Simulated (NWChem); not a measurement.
# One shape, several levels: CH5BO2 (SMILES COBO)

Aim: a comparison of 4 runs (HF/STO-3G, HF/3-21G, B3LYP/6-31G*) of CH5BO2. 

The results are computed with NWChem 7.3.0.

### 1 Starting point

CH5BO2: 9 atoms, total charge 0, spin state singlet. As SMILES, `COBO`. The shape is that of a PBE0-D4/def2-TZVP optimisation. This is one conformer, not always the lowest.

Bond lengths: C1–O2 1.410 Å, O2–B3 1.356 Å, B3–O4 1.356 Å, C1–H5 1.094 Å, C1–H6 1.092 Å, C1–H7 1.092 Å, B3–H8 1.199 Å, O4–H9 0.962 Å. Some angles: C1–O2–B3 121.7°, O2–B3–O4 119.6°, O2–C1–H5 111.5°, O2–C1–H6 109.2°, O2–C1–H7 109.3°, O2–B3–H8 121.8°, O4–B3–H8 118.6°, B3–O4–H9 112.1°, H5–C1–H6 109.1°, H5–C1–H7 109.0°.

### 2 Energy and forces at HF/STO-3G (run 1)

Contents of struct.nw:

```
start struct
title "CH5BO2"
memory stack 880 mb heap 220 mb global 1100 mb
geometry units angstrom noautosym nocenter noautoz
   C      0.281800     0.801900    -1.057400
   O     -0.113500     0.454800     0.251000
   B     -0.134900    -0.834100     0.671600
   O     -0.524600    -1.118500     1.938500
   H      0.568100    -0.079800    -1.637600
   H      1.131400     1.486400    -1.006200
   H     -0.544800     1.307500    -1.561700
   H      0.183900    -1.738400    -0.047600
   H     -0.758900    -0.326300     2.432200
end
basis spherical bse
   * library STO-3G
end
scf
   thresh 1e-08
   maxiter 80
   print medium
end
task scf gradient
```

Run with:

```bash
nwchem struct.nw > struct.out
```

Log:

```text
[...]
  functions       =    25
[...]
  wavefunction    = RHF
[...]
         Total SCF energy =   -212.469038596239
      One-electron energy =   -521.532348755332
      Two-electron energy =    193.624351336391
 Nuclear repulsion energy =    115.438958822703
        Time for solution =      0.6s
[...]
                         RHF ENERGY GRADIENTS
    atom               coordinates                        gradient
                 x          y          z           x          y          z
   1 C       0.532525   1.515371  -1.998196   -0.002675   0.005755   0.006339
   2 O      -0.214484   0.859447   0.474321    0.006875   0.005491  -0.022338
   3 B      -0.254924  -1.576220   1.269140   -0.005346   0.011452   0.012856
   4 O      -0.991350  -2.113659   3.663234   -0.008721   0.022977   0.020242
   5 H       1.073553  -0.150800  -3.094615   -0.000805  -0.002790   0.003374
   6 H       2.138036   2.808889  -1.901442   -0.001745  -0.001640   0.002307
   7 H      -1.029523   2.470817  -2.951185    0.000298  -0.001395   0.002961
   8 H       0.347521  -3.285100  -0.089951    0.006265  -0.015599  -0.014651
   9 H      -1.434113  -0.616618   4.596192    0.005854  -0.024252  -0.011090
[...]
```

It took 1.3 s on 1 thread of AMD EPYC 9R45 (Zen 5), shared host; peak memory 0.1 GiB.

### 3 Energy and gradient at HF/3-21G (run 2)

Contents of nw.nw:

```
START nw
memory stack 880 mb heap 220 mb global 1100 mb
charge 0
GEOMETRY noautosym nocenter noautoz
C        0.281800       0.801900      -1.057400
O       -0.113500       0.454800       0.251000
B       -0.134900      -0.834100       0.671600
O       -0.524600      -1.118500       1.938500
H        0.568100      -0.079800      -1.637600
H        1.131400       1.486400      -1.006200
H       -0.544800       1.307500      -1.561700
H        0.183900      -1.738400      -0.047600
H       -0.758900      -0.326300       2.432200
END
BASIS spherical bse
C library 3-21G
O library 3-21G
B library 3-21G
H library 3-21G
END
SCF
thresh 1e-08
maxiter 80
print low
END
TASK scf gradient
```

Run with:

```bash
nwchem nw.nw > nw.out
```

Log:

```text
[...]
  functions       =    46
[...]
  wavefunction    = RHF
[...]
         Total SCF energy =   -214.094229737589
      One-electron energy =   -521.624685421894
      Two-electron energy =    192.091496861603
 Nuclear repulsion energy =    115.438958822703
        Time for solution =      0.7s
[...]
                         RHF ENERGY GRADIENTS
    atom               coordinates                        gradient
                 x          y          z           x          y          z
   1 C       0.532525   1.515371  -1.998196   -0.007264  -0.015125   0.026375
   2 O      -0.214484   0.859447   0.474321    0.003197  -0.005778  -0.008035
   3 B      -0.254924  -1.576220   1.269140   -0.005913   0.024357   0.010911
   4 O      -0.991350  -2.113659   3.663234    0.003373  -0.000970  -0.009885
   5 H       1.073553  -0.150800  -3.094615    0.001813  -0.006739  -0.003260
   6 H       2.138036   2.808889  -1.901442    0.005828   0.005021   0.001170
   7 H      -1.029523   2.470817  -2.951185   -0.006207   0.003737  -0.002839
   8 H       0.347521  -3.285100  -0.089951    0.001804  -0.004133  -0.004258
   9 H      -1.434113  -0.616618   4.596192    0.003369  -0.000370  -0.010180
 Task  times  cpu:        0.9s     wall:        0.9s
[...]
```

Wall time 1.4 s (1 thread of AMD EPYC 9R45 (Zen 5), shared host); peak memory 0.1 GiB.

Run 3 isn't shown in full; the table further down has it.

### 4 Energy and gradient at B3LYP/6-31G(d) (Cartesian functions) (run 4)

Contents of ch5bo2.nw:

```
start ch5bo2
title "CH5BO2"
memory total 2200 mb
geometry units angstroms noautosym nocenter noautoz
  C     0.281800    0.801900   -1.057400
  O    -0.113500    0.454800    0.251000
  B    -0.134900   -0.834100    0.671600
  O    -0.524600   -1.118500    1.938500
  H     0.568100   -0.079800   -1.637600
  H     1.131400    1.486400   -1.006200
  H    -0.544800    1.307500   -1.561700
  H     0.183900   -1.738400   -0.047600
  H    -0.758900   -0.326300    2.432200
end
basis "ao basis"
  * library 6-31G*
end
dft
  xc b3lyp
  grid xfine
  convergence energy 1e-08
  iterations 100
  mulliken
  print medium
end
task dft gradient
```

Run with:

```bash
nwchem ch5bo2.nw > ch5bo2.out
```

Log:

```text
[...]
          Wavefunction type:  closed shell.
          No. of atoms     :     9
          No. of electrons :    32
[...]
          Charge           :     0
          Spin multiplicity:     1
[...]
          AO basis - number of functions:    70
[...]
              XC Information
              --------------
                         B3LYP Method XC Potential
                     Hartree-Fock (Exact) Exchange  0.200
                        Slater Exchange Functional  0.800 local
                    Becke 1988 Exchange Functional  0.720 non-local
              Lee-Yang-Parr Correlation Functional  0.810
                  VWN I RPA Correlation Functional  0.190 local
[...]
 d= 0,ls=0.0,diis     1   -216.4179508688 -3.32D+02  1.48D-02  7.60D-01     1.5
[...]
 d= 0,ls=0.0,diis    10   -216.4993587233 -3.18D-09  2.57D-07  8.24D-10    12.9
         Total DFT energy =     -216.499358723296
      One electron energy =     -523.657489027401
           Coulomb energy =      220.339297961102
    Exchange-Corr. energy =      -28.620126479699
 Nuclear repulsion energy =      115.438958822703
[...]
      Total Density - Mulliken Population Analysis
     ---------------------------------------------
    Atom       Charge   Shell Charges
 -----------   ------   -------------------------------------------------------
    1 C    6     6.20   1.99  0.69  2.08  0.57  0.82  0.05
    2 O    8     8.39   1.99  0.89  2.96  0.89  1.63  0.02
    3 B    5     4.66   1.99  0.53  1.44  0.27  0.29  0.13
    4 O    8     8.53   1.99  0.91  2.96  0.88  1.76  0.03
    5 H    1     0.85   0.53  0.32
    6 H    1     0.85   0.53  0.31
    7 H    1     0.85   0.53  0.31
    8 H    1     1.08   0.52  0.55
    9 H    1     0.60   0.48  0.12
[...]
  wavefunction    = closed shell
                         DFT ENERGY GRADIENTS
    atom               coordinates                        gradient
                 x          y          z           x          y          z
   1 C       0.532525   1.515371  -1.998196   -0.001195  -0.000936   0.003786
   2 O      -0.214484   0.859447   0.474321    0.001588  -0.002572  -0.003925
   3 B      -0.254924  -1.576220   1.269140   -0.000979   0.002481   0.001996
   4 O      -0.991350  -2.113659   3.663234   -0.000530   0.009484  -0.000944
   5 H       1.073553  -0.150800  -3.094615   -0.000594   0.001067   0.001501
   6 H       2.138036   2.808889  -1.901442   -0.001746  -0.001548   0.000256
   7 H      -1.029523   2.470817  -2.951185    0.001509  -0.001208   0.001309
   8 H       0.347521  -3.285100  -0.089951    0.000359   0.000092  -0.001053
   9 H      -1.434113  -0.616618   4.596192    0.001588  -0.006861  -0.002926
[...]
```

Wall time 16 s (1 thread of AMD EPYC 9R45 (Zen 5), shared host); peak memory 0.14 GiB.

### 5 Overview of the runs

| run | level | iteration cap | module | energy (Eh) | dipole moment (D) | HOMO energy (eV) | LUMO energy (eV) | wall time |
| --- | --- | --- | --- | --- | --- | --- | --- | --- |
| 1 | HF/STO-3G | 80 | scf | -212.469039 | 1.56 | -9.58 | 9.74 | 1.3 s |
| 2 | HF/3-21G | 80 | scf | -214.094230 | – | – | – | 1.4 s |
| 3 | B3LYP/6-31G* (spherical functions) | 100 | dft | -216.495912 | 1.84 | -8.02 | 1.50 | 15 s |
| 4 | B3LYP/6-31G* (Cartesian functions) | 100 | dft | -216.499359 | 1.84 | -8.03 | 1.49 | 16 s |

### 6 Results

| quantity | value |
| --- | --- |
| run 4: total energy | -216.49936 Eh |
| run 4: dipole moment | 1.84 D |
| run 4: HOMO energy | -8.03 eV |
| run 4: LUMO energy | 1.49 eV |
| run 4: HOMO–LUMO gap | 9.52 eV |
| run 4: largest force on an atom | 0.491 eV/Å |

In words: Over runs 1, 3, 4 the dipole moment (its size) runs from 1.56 D (HF/STO-3G) to 1.84 D (B3LYP/6-31G*). The two ends differ in method and basis. Over runs 1, 3, 4 the HOMO–LUMO gap runs from 9.52 eV (B3LYP/6-31G*) to 19.32 eV (HF/STO-3G). In run 1 the basis is minimal, so the values are rough. All runs together took 34 s, the longest 16 s.
